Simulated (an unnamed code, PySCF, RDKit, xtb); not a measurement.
# Isomers of C4H6O2S, a sample narrowed down, part 2 of 2

Which of a sample of isomers of C4H6O2S is the most stable in the gas at 298.15 K, and what are its properties? The sample is small against all isomers, and the most stable one of this formula need not be in it.

xtb, the unnamed code and PySCF; isolated molecules. The steps go on from the part before.

### Step 10. c712a at MP2/def2-TZVPP

input.yaml

```yaml
crystal:
  periodic: [false, false, false]
  atoms:
    - {symbol: C, position_ang: [-1.607429, -0.909564, -2.615729]}
    - {symbol: C, position_ang: [0.054926, 1.070699, -1.750976]}
    - {symbol: C, position_ang: [0.617423, 2.244356, -1.408235]}
    - {symbol: C, position_ang: [1.978624, 2.237835, -0.856503]}
    - {symbol: O, position_ang: [2.663977, 1.258313, -0.675144]}
    - {symbol: O, position_ang: [2.404905, 3.476560, -0.561069]}
    - {symbol: S, position_ang: [-1.529619, 0.883076, -2.412400]}
    - {symbol: H, position_ang: [-0.835207, -1.263451, -3.312654]}
    - {symbol: H, position_ang: [-1.512482, -1.422716, -1.648830]}
    - {symbol: H, position_ang: [-2.596297, -1.130074, -3.039384]}
    - {symbol: H, position_ang: [0.647940, 0.160069, -1.599220]}
    - {symbol: H, position_ang: [0.109004, 3.204357, -1.520596]}
    - {symbol: H, position_ang: [3.301103, 3.373344, -0.207476]}
basis:
  gaussian: {orbitals: def2-TZVPP}
correlation: {method: mp2, frozen_orbitals: {C: 1, O: 1, H: 0, S: 5}}
```

The run is started by

```bash
dft run input.yaml --threads 4 --pin off --max-ram 7830MiB --events-out events.jsonl --progress --plain --runs-dir runs
```

The log of the run:

```text
Warning: RAYON_NUM_THREADS=4 ignored (pool sized by the plan → 4); use --threads N
Functional definition: HF
  name "HF"
  exchange = exact_x
  correlation = 0
1893 factors; integrals over basis functions are off by at most 1.1e-3 eV
mean field evaluation 1: about -19106.3055 eV, gradient 4.9e1 eV
mean field evaluation 2: about -19106.7272 eV, gradient 4.9e1 eV
mean field evaluation 4: about -19112.0524 eV, gradient 5.6e0 eV
mean field evaluation 8: about -19112.1823 eV, gradient 7.0e-1 eV
mean field evaluation 16: about -19112.1866 eV, gradient 1.8e-6 eV
mean field -19112.18664412 eV, -702.3599044661 hartree, gradient 1.8e-6 eV, S^2 0.000000; 0 other end points of the search recorded, 0 dependent functions left out; unrestricted orbitals would lower it
11 core orbitals not correlated: weight in the atoms' cores, before any rotation towards them, 1.000 or more for the frozen orbitals, at most 0.000 for the correlated occupied ones
reference -19112.18664412 eV, -702.3599044661 hartree; 20, 20 occupied and 281, 281 virtual orbitals, 1893 factors
second order -34.98427955 eV of doubles, -0.00000000 eV of singles
Total energy: -19147.17092367 eV, -703.6455530262 hartree
```

Run time: 7.8 s. Hardware: 4 threads of Arm Neoverse V1, shared host; peak memory 0.92 GiB.

### Step 11. c955a at CCSD(T)/def2-SVP

input.yaml

```yaml
crystal:
  periodic: [false, false, false]
  atoms:
    - {symbol: C, position_ang: [-2.582024, -1.198640, 0.059600]}
    - {symbol: C, position_ang: [-2.337532, 0.275708, -0.026154]}
    - {symbol: C, position_ang: [-0.691298, 1.861690, -0.494328]}
    - {symbol: C, position_ang: [0.741620, 2.094681, -0.724325]}
    - {symbol: O, position_ang: [-3.123212, 1.144853, 0.223266]}
    - {symbol: O, position_ang: [-1.067342, 0.525523, -0.430435]}
    - {symbol: S, position_ang: [0.165076, 2.569065, 0.931139]}
    - {symbol: H, position_ang: [-3.640165, -1.383981, 0.272920]}
    - {symbol: H, position_ang: [-1.960103, -1.621887, 0.862658]}
    - {symbol: H, position_ang: [-2.283839, -1.690269, -0.876975]}
    - {symbol: H, position_ang: [-1.448976, 2.507502, -0.948824]}
    - {symbol: H, position_ang: [1.041142, 2.912630, -1.387613]}
    - {symbol: H, position_ang: [1.376614, 1.203553, -0.767214]}
basis:
  gaussian:
    orbitals: def2-SVP
correlation:
  method: ccsd_t
  frozen_orbitals: {C: 1, O: 1, H: 0, S: 5}
```

The run is started by

```bash
dft run input.yaml --threads 4 --pin off --max-ram 7830MiB --events-out events.jsonl --progress --plain --runs-dir runs
```

The log of the run, shortened:

```text
Warning: RAYON_NUM_THREADS=4 ignored (pool sized by the plan → 4); use --threads N
[... 2 set-up lines as earlier in the session ...]
[...]
1314 factors; integrals over basis functions are off by at most 1.3e-3 eV
[...]
mean field -19098.24400264 eV, -701.8475218423 hartree, gradient 1.0e-6 eV, S^2 0.000000; 0 other end points of the search recorded, 0 dependent functions left out
11 core orbitals not correlated: weight in the atoms' cores, before any rotation towards them, 1.000 or more for the frozen orbitals, at most 0.000 for the correlated occupied ones
reference -19098.24400264 eV, -701.8475218423 hartree; 20, 20 occupied and 101, 101 virtual orbitals, 1314 factors
second order -28.01853108 eV of doubles, -0.00000000 eV of singles
cycle   1  -28.42029403 eV  change   -4.0e-1 eV  update   1.3e-1
[...]
cycle   9  -29.38352603 eV  change   -2.9e-5 eV  update   2.9e-5
perturbative correction -1.00112988 eV, -0.0367908444 hartree
Total energy: -19128.62865854 eV, -702.9641373513 hartree
```

Run time: 20 s. Hardware: 4 threads of Arm Neoverse V1, shared host; peak memory 0.96 GiB.

For c712a, c255a the log finds that unrestricted Hartree-Fock orbitals lie lower, a sign to watch the closed-shell reference there.

### Step 12. Free energies and the winner

Energies in kcal/mol from c712a; G adds the thermal terms to the CCSD(T)/def2-SVP + MP2/def2-TZVPP - MP2/def2-SVP energy. The columns left of the relaxed level are at the tight-binding geometries.

```
label             SMILES     spin  GFN2-xTB  HF/STO-3G  r2SCAN-D4/def2-SVP  PBE0-D3(BJ)/def2-SVP  HF/def2-SVP  MP2/def2-SVP  CCSD(T)/def2-SVP + MP2/def2-TZVPP - MP2/def2-SVP     G  share at equilibrium     T1
c712a      CS/C=C/C(=O)O  singlet       0.0        0.0                 0.0                   0.0          0.0           0.0                                               0.0   0.0               100.0 %  0.015
c955a  CC(=O)O[C@@H]1CS1  singlet      -6.4       -7.7                 8.6                   6.7          8.9           6.4                                               8.5   9.5               < 0.1 %  0.014
c255a        CS/C=C\OC=O  singlet      10.5        5.7                19.0                  18.7         18.5          19.1                                              17.9  17.4               < 0.1 %  0.015
```

Lowest found: c712a, `CS/C=C/C(=O)O`, a singlet. Bond lengths: C2–C3 1.346 Å, C3–C4 1.469 Å, C4–O5 1.209 Å, C4–O6 1.343 Å, C1–S7 1.806 Å, C2–S7 1.727 Å, C1–H8 1.099 Å, C1–H9 1.099 Å, C1–H10 1.098 Å, C2–H11 1.097 Å, C3–H12 1.092 Å, O6–H13 0.969 Å. Some angles: C2–C3–C4 118.6°, C3–C2–S7 125.1°, C3–C4–O5 125.8°, C3–C4–O6 111.9°, O5–C4–O6 122.3°, C1–S7–C2 101.0°, C2–C3–H12 123.1°, C4–C3–H12 118.3°, C3–C2–H11 117.6°, S7–C2–H11 117.3°.

```xyz
13

C    -1.6074   -0.9096   -2.6157
C     0.0549    1.0707   -1.7510
C     0.6174    2.2444   -1.4082
C     1.9786    2.2378   -0.8565
O     2.6640    1.2583   -0.6751
O     2.4049    3.4766   -0.5611
S    -1.5296    0.8831   -2.4124
H    -0.8352   -1.2635   -3.3127
H    -1.5125   -1.4227   -1.6488
H    -2.5963   -1.1301   -3.0394
H     0.6479    0.1601   -1.5992
H     0.1090    3.2044   -1.5206
H     3.3011    3.3733   -0.2075
```

### Step 13. Density, orbitals and dipole (PBE0/def2-SVPD)

input.yaml

```yaml
crystal:
  periodic: [false, false, false]
  atoms:
    - {symbol: C, position_ang: [-1.607429, -0.909564, -2.615729]}
    - {symbol: C, position_ang: [0.054926, 1.070699, -1.750976]}
    - {symbol: C, position_ang: [0.617423, 2.244356, -1.408235]}
    - {symbol: C, position_ang: [1.978624, 2.237835, -0.856503]}
    - {symbol: O, position_ang: [2.663977, 1.258313, -0.675144]}
    - {symbol: O, position_ang: [2.404905, 3.476560, -0.561069]}
    - {symbol: S, position_ang: [-1.529619, 0.883076, -2.412400]}
    - {symbol: H, position_ang: [-0.835207, -1.263451, -3.312654]}
    - {symbol: H, position_ang: [-1.512482, -1.422716, -1.648830]}
    - {symbol: H, position_ang: [-2.596297, -1.130074, -3.039384]}
    - {symbol: H, position_ang: [0.647940, 0.160069, -1.599220]}
    - {symbol: H, position_ang: [0.109004, 3.204357, -1.520596]}
    - {symbol: H, position_ang: [3.301103, 3.373344, -0.207476]}
basis:
  gaussian: {orbitals: def2-SVPD}
hamiltonian: {xc: pbe0}
output: {forces: true, orbitals: {seedname: orbitals}}
```

The run is started by

```bash
dft run input.yaml --threads 4 --pin off --max-ram 7830MiB --events-out events.jsonl --progress --plain --runs-dir runs
```

The log of the run, shortened:

```text
Warning: RAYON_NUM_THREADS=4 ignored (pool sized by the plan → 4); use --threads N
[... 2 set-up lines as earlier in the session ...]
[...]
1705 factors; their error is unknown
[...]
mean field -19153.28263272 eV, -703.8701541913 hartree, gradient 5.4e-5 eV, S^2 0.000000; 0 other end points of the search recorded, 0 dependent functions left out
[...]
reference -19153.28268211 eV, -703.8701560064 hartree; 31, 31 occupied and 170, 170 virtual orbitals, 1705 factors
Total energy: -19153.28268211 eV, -703.8701560064 hartree
Atom 0 at    -1.607429    -0.909564    -2.615729 Å, force    -0.029515    -0.072797    -0.019220 eV/Å
Atom 1 at     0.054926     1.070699    -1.750976 Å, force     0.091827    -0.003604     0.036981 eV/Å
Atom 2 at     0.617423     2.244356    -1.408235 Å, force     0.017487     0.013373     0.008651 eV/Å
Atom 3 at     1.978624     2.237835    -0.856503 Å, force    -0.291096    -0.007439    -0.119214 eV/Å
Atom 4 at     2.663977     1.258313    -0.675144 Å, force     0.128434    -0.080889     0.044579 eV/Å
Atom 5 at     2.404905     3.476560    -0.561069 Å, force     0.207362     0.013815     0.085333 eV/Å
Atom 6 at    -1.529619     0.883076    -2.412400 Å, force    -0.024605     0.002246    -0.009877 eV/Å
Atom 7 at    -0.835207    -1.263451    -3.312654 Å, force    -0.027000     0.017736     0.020114 eV/Å
Atom 8 at    -1.512482    -1.422716    -1.648830 Å, force    -0.006533     0.022122    -0.029724 eV/Å
Atom 9 at    -2.596297    -1.130074    -3.039384 Å, force     0.040643     0.003990     0.016874 eV/Å
Atom 10 at     0.647940     0.160069    -1.599220 Å, force    -0.057392     0.033811    -0.020068 eV/Å
Atom 11 at     0.109004     3.204357    -1.520596 Å, force     0.019486    -0.035469     0.004573 eV/Å
Atom 12 at     3.301103     3.373344    -0.207476 Å, force    -0.069097     0.093105    -0.019001 eV/Å
Dipole moment:    -0.340926    -0.218718    -0.158647 e Å
```

Run time: 5.1 s. Hardware: 4 threads of Arm Neoverse V1, shared host; peak memory 0.63 GiB.

### Step 14. Electronic excitations (TD-PBE0/def2-SVPD)

An in-house driver calls PySCF's response routines at TD-PBE0/def2-SVPD; it has no typed input.

The log of the run:

```text
coarse grid: 11864 points
cycle   1  E = -703.6309593998  dE =  1.030e+00  |g| = 8.663e-01  |ddm| = 5.775e+00
cycle   2  E = -703.3005734261  dE =  3.304e-01  |g| = 1.559e+00  |ddm| = 3.961e+00
cycle   3  E = -703.7652708949  dE = -4.647e-01  |g| = 2.746e-01  |ddm| = 2.960e+00
cycle   4  E = -703.7794368562  dE = -1.417e-02  |g| = 7.461e-02  |ddm| = 3.785e-01
cycle   5  E = -703.7803871203  dE = -9.503e-04  |g| = 2.114e-02  |ddm| = 9.920e-02
cycle   6  E = -703.7804945065  dE = -1.074e-04  |g| = 7.074e-03  |ddm| = 4.972e-02
cycle   7  E = -703.7805064217  dE = -1.192e-05  |g| = 2.309e-03  |ddm| = 1.829e-02
cycle   8  E = -703.7805076781  dE = -1.256e-06  |g| = 6.029e-04  |ddm| = 4.154e-03
final grid: 111232 points
cycle   9  E = -703.8701636183  dE = -1.305e-05  |g| = 1.202e-02  |ddm| = 1.293e-01
cycle  10  E = -703.8701150841  dE =  4.853e-05  |g| = 1.934e-02  |ddm| = 4.116e-02
cycle  11  E = -703.8701940715  dE = -7.899e-05  |g| = 2.441e-03  |ddm| = 2.622e-02
cycle  12  E = -703.8701952608  dE = -1.189e-06  |g| = 3.478e-04  |ddm| = 3.129e-03
cycle  13  E = -703.8701952840  dE = -2.315e-08  |g| = 1.216e-04  |ddm| = 7.807e-04
cycle  14  E = -703.8701952872  dE = -3.181e-09  |g| = 3.435e-05  |ddm| = 2.213e-04
cycle  15  E = -703.8701952875  dE = -3.299e-10  |g| = 5.911e-06  |ddm| = 1.260e-04
converged SCF energy = -703.8701952875

Static polarisability (au): isotropic 85.273, principal 52.479 72.595 130.746

Singlet excitations
state   eV       nm        f      main configurations
  1   4.7239    262.5   0.43269   H->L 0.97
  2   4.9380    251.1   0.00001   H-1->L 0.97
  3   5.5018    225.4   0.00009   H->L+1 0.91
  4   6.1765    200.7   0.00463   H->L+2 0.78, H->L+3 0.16
  5   6.6341    186.9   0.00800   H->L+3 0.52, H->L+4 0.27, H-3->L 0.11
  6   6.7372    184.0   0.00011   H-3->L 0.48, H->L+3 0.25, H->L+4 0.13
  7   6.7449    183.8   0.01403   H-2->L 0.93
  8   6.8128    182.0   0.00027   H->L+4 0.53, H-3->L 0.33

Triplet excitations (Tamm-Dancoff, eV): 3.0637 4.6019 5.1416
```

The roots found:

```csv
excited state,energy (eV),strength
1,4.724,0.4327
2,4.938,0.0000
3,5.502,0.0001
4,6.176,0.0046
5,6.634,0.0080
6,6.737,0.0001
7,6.745,0.0140
8,6.813,0.0003
```

### Step 15. NMR shieldings (GIAO PBE0/pcSseg-1)

An in-house driver calls PySCF's response routines at GIAO PBE0/pcSseg-1; it has no typed input.

The log of the run:

```text
coarse grid: 11864 points
cycle   1  E = -703.9265879725  dE =  1.086e+00  |g| = 9.082e-01  |ddm| = 3.375e+00
cycle   2  E = -703.6090572522  dE =  3.175e-01  |g| = 1.581e+00  |ddm| = 2.096e+00
cycle   3  E = -704.0650018669  dE = -4.559e-01  |g| = 2.945e-01  |ddm| = 1.574e+00
cycle   4  E = -704.0806550955  dE = -1.565e-02  |g| = 7.505e-02  |ddm| = 2.438e-01
cycle   5  E = -704.0815541619  dE = -8.991e-04  |g| = 2.119e-02  |ddm| = 5.945e-02
cycle   6  E = -704.0816549412  dE = -1.008e-04  |g| = 7.552e-03  |ddm| = 2.442e-02
cycle   7  E = -704.0816680587  dE = -1.312e-05  |g| = 2.477e-03  |ddm| = 7.956e-03
cycle   8  E = -704.0816694110  dE = -1.352e-06  |g| = 6.147e-04  |ddm| = 2.256e-03
final grid: 111232 points
cycle   9  E = -704.1453674316  dE = -1.102e-05  |g| = 1.268e-02  |ddm| = 2.527e-02
cycle  10  E = -704.1453174793  dE =  4.995e-05  |g| = 2.029e-02  |ddm| = 2.502e-02
cycle  11  E = -704.1453987720  dE = -8.129e-05  |g| = 2.619e-03  |ddm| = 1.651e-02
cycle  12  E = -704.1454000714  dE = -1.299e-06  |g| = 3.150e-04  |ddm| = 1.923e-03
cycle  13  E = -704.1454000878  dE = -1.640e-08  |g| = 1.330e-04  |ddm| = 3.371e-04
cycle  14  E = -704.1454000915  dE = -3.685e-09  |g| = 3.079e-05  |ddm| = 1.200e-04
cycle  15  E = -704.1454000917  dE = -2.510e-10  |g| = 5.506e-06  |ddm| = 4.408e-05
converged SCF energy = -704.1454000917

GIAO shielding tensors (ppm)
atom      isotropic    diamagn.    paramagn.     s11        s22        s33       span
  0 C      164.021     249.648     -85.626    144.152    161.096    186.816     42.665
  1 C       20.381     261.288    -240.907    -89.461     16.558    134.044    223.505
  2 C       67.443     255.162    -187.719    -32.189     90.122    144.395    176.584
  3 C       16.903     251.218    -234.315    -77.669     51.580     76.799    154.469
  4 O      -50.106     408.619    -458.725   -260.521   -177.454    287.656    548.177
  5 O      126.995     388.728    -261.733     -9.451    137.368    253.067    262.518
  6 S      468.301    1055.365    -587.064    290.989    449.807    664.106    373.117
  7 H       28.797      28.072       0.726     23.976     26.843     35.573     11.597
  8 H       28.797      31.680      -2.883     23.973     26.842     35.576     11.602
  9 H       29.350      27.137       2.213     24.544     26.409     37.096     12.552
 10 H       23.620      34.795     -11.175     20.184     21.221     29.456      9.272
 11 H       25.478      30.769      -5.290     22.768     23.266     30.401      7.632
 12 H       25.917      28.678      -2.760     21.572     22.704     33.475     11.903
```

Isotropic shieldings, averaged over atoms that the bond graph makes equivalent (absolute, not shifts):

```
      atoms  shielding (ppm)
         C1            164.0
         C2             20.4
         C3             67.4
         C4             16.9
         O5            -50.1
         O6            127.0
         S7            468.3
H8, H9, H10            28.98
        H11            23.62
        H12            25.48
        H13            25.92
```

### Step 16. The cation at the same geometry (PBE0/def2-SVPD)

Changes to input.yaml since step 13:

```diff
@@ -17,4 +17,9 @@
 basis:
-  gaussian: {orbitals: def2-SVPD}
-hamiltonian: {xc: pbe0}
-output: {forces: true, orbitals: {seedname: orbitals}}
+  gaussian:
+    orbitals: def2-SVPD
+total_charge: 1
+magnetization:
+  spin_polarized: true
+  initial_magnetization: 1
+hamiltonian:
+  xc: pbe0
```

The run is started by

```bash
dft run input.yaml --threads 4 --pin off --max-ram 7830MiB --events-out events.jsonl --progress --plain --runs-dir runs
```

The log of the run:

```text
Warning: RAYON_NUM_THREADS=4 ignored (pool sized by the plan → 4); use --threads N
[... 2 set-up lines as earlier in the session ...]
  parameter a = 0.25
  parameter kappa = 0.804
  parameter beta = 0.06672455060314922
  exchange = (1 - a)*pbe_x(kappa = kappa, mu = beta*pi^2/3) + a*exact_x
  correlation = pbe_c(beta = beta)
1705 factors; their error is unknown
mean field evaluation 1: about -19126.2041 eV, gradient 6.3e1 eV
mean field evaluation 2: about -18994.3090 eV, gradient 1.4e2 eV
mean field evaluation 4: about -19144.0110 eV, gradient 9.1e0 eV
mean field evaluation 8: about -19144.6326 eV, gradient 6.2e-1 eV
mean field evaluation 16: about -19144.6838 eV, gradient 7.3e-3 eV
mean field -19144.68381449 eV, -703.5541534497 hartree, gradient 2.1e-5 eV, S^2 0.776864; 2 other end points of the search recorded, 0 dependent functions left out
reference -19144.68386870 eV, -703.5541554418 hartree; 31, 30 occupied and 170, 171 virtual orbitals, 1705 factors
Total energy: -19144.68386870 eV, -703.5541554418 hartree
```

Run time: 9 s. Hardware: 4 threads of Arm Neoverse V1, shared host; peak memory 0.81 GiB.

Difference from the parent: 8.60 eV.

### Step 17. The anion at the same geometry (PBE0/def2-SVPD)

Changes to input.yaml since step 16:

```diff
@@ -1 +1,3 @@
+basis:
+  gaussian: {orbitals: def2-SVPD}
 crystal:
@@ -16,10 +18,5 @@
     - {symbol: H, position_ang: [3.301103, 3.373344, -0.207476]}
-basis:
-  gaussian:
-    orbitals: def2-SVPD
-total_charge: 1
-magnetization:
-  spin_polarized: true
-  initial_magnetization: 1
-hamiltonian:
-  xc: pbe0
+total_charge: -1
+magnetization: {spin_polarized: true, initial_magnetization: 1}
+hamiltonian: {xc: {name: PBE0}}
+scf: {lower_state_search: off}
```

The run is started by

```bash
dft run input.yaml --threads 4 --pin off --max-ram 7830MiB --events-out events.jsonl --progress --plain --runs-dir runs
```

The log of the run, shortened:

```text
Warning: RAYON_NUM_THREADS=4 ignored (pool sized by the plan → 4); use --threads N
[... 2 set-up lines as earlier in the session ...]
[...]
1705 factors; their error is unknown
[...]
mean field -19153.00445406 eV, -703.8599313139 hartree, gradient 9.2e-6 eV, S^2 0.756733; 0 other end points of the search recorded, 0 dependent functions left out
reference -19153.00450089 eV, -703.8599330351 hartree; 32, 31 occupied and 169, 170 virtual orbitals, 1705 factors
Total energy: -19153.00450089 eV, -703.8599330351 hartree
Checks for a lower state left out: stability, starts, cluster_reference, orbital_swaps, neighbouring_geometries, increment
```

It took 4.8 s on 4 threads of Arm Neoverse V1, shared host; peak memory 0.71 GiB.

Parent less the species with the added electron: -0.28 eV. The extra electron isn't bound at this geometry, so the number measures the basis, not the molecule.

### Step 18. The triplet at the same geometry (PBE0/def2-SVPD)

Changes to input.yaml since step 17:

```diff
@@ -1,3 +1 @@
-basis:
-  gaussian: {orbitals: def2-SVPD}
 crystal:
@@ -18,5 +16,5 @@
     - {symbol: H, position_ang: [3.301103, 3.373344, -0.207476]}
-total_charge: -1
-magnetization: {spin_polarized: true, initial_magnetization: 1}
+basis:
+  gaussian: {orbitals: def2-SVPD}
+magnetization: {spin_polarized: true, initial_magnetization: 2}
 hamiltonian: {xc: {name: PBE0}}
-scf: {lower_state_search: off}
```

The run is started by

```bash
dft run input.yaml --threads 4 --pin off --max-ram 7830MiB --events-out events.jsonl --progress --plain --runs-dir runs
```

The log of the run, shortened:

```text
Warning: RAYON_NUM_THREADS=4 ignored (pool sized by the plan → 4); use --threads N
[... 7 set-up lines as earlier in the session ...]
1705 factors; their error is unknown
mean field evaluation 1: about -19137.6032 eV, gradient 5.2e1 eV
mean field evaluation 2: about -19056.0973 eV, gradient 1.2e2 eV
mean field evaluation 4: about -19149.4233 eV, gradient 7.5e0 eV
mean field evaluation 8: about -19150.1514 eV, gradient 7.3e-1 eV
mean field evaluation 16: about -19150.2102 eV, gradient 3.0e-3 eV
mean field -19150.21019363 eV, -703.7572441371 hartree, gradient 6.4e-5 eV, S^2 2.010053; 0 other end points of the search recorded, 0 dependent functions left out
reference -19150.21024230 eV, -703.7572459258 hartree; 32, 30 occupied and 169, 171 virtual orbitals, 1705 factors
Total energy: -19150.21024230 eV, -703.7572459258 hartree
```

Wall time 7.2 s (4 threads of Arm Neoverse V1, shared host); peak memory 0.8 GiB.

It lies 3.07 eV above the singlet.

### Step 19. Summary of results

The summary covers parts 1 to 2.

| quantity | value |
| --- | --- |
| lowest structure found | CS/C=C/C(=O)O, singlet |
| next finalist | CC(=O)O[C@@H]1CS1, singlet, 9.5 kcal/mol higher in G |
| share at equilibrium, among the finalists | 100.0 % |
| funnel | 33 starts, 33 minima at GFN2-xTB, 10 screening runs, 3 relaxed, 3 ranked |
| dipole moment (PBE0/def2-SVPD) | 2.09 D |
| HOMO energy (PBE0/def2-SVPD) | -6.72 eV |
| LUMO energy (PBE0/def2-SVPD) | -1.47 eV |
| HOMO–LUMO gap (PBE0/def2-SVPD) | 5.25 eV |
| lowest excitation (TD-PBE0/def2-SVPD) | 4.72 eV (f = 0.433) |
| lowest triplet excitation, same level, Tamm-Dancoff | 3.06 eV |
| vertical ionisation energy | 8.60 eV |
| vertical electron affinity | -0.28 eV (unbound: the value depends on the basis) |
| vertical triplet less singlet | +3.07 eV |

**Reading.** The lowest structure found is `CS/C=C/C(=O)O`. Among the finalists first place is clear (9.5 kcal/mol); structures outside the list aren't covered. r2SCAN-D4/def2-SVP, PBE0-D3(BJ)/def2-SVP, HF/def2-SVP and MP2/def2-SVP already put its bonding pattern lowest among the structures in one piece; GFN2-xTB and HF/STO-3G favour the singlet CC(=O)O[C@@H]1CS1. The search is not exhaustive (a finite list of starts, one conformer a finalist), so a lower isomer can't be ruled out. Only 14 drawn patterns were tried, so whole families of isomers are missing, and the result ranks this sample alone.
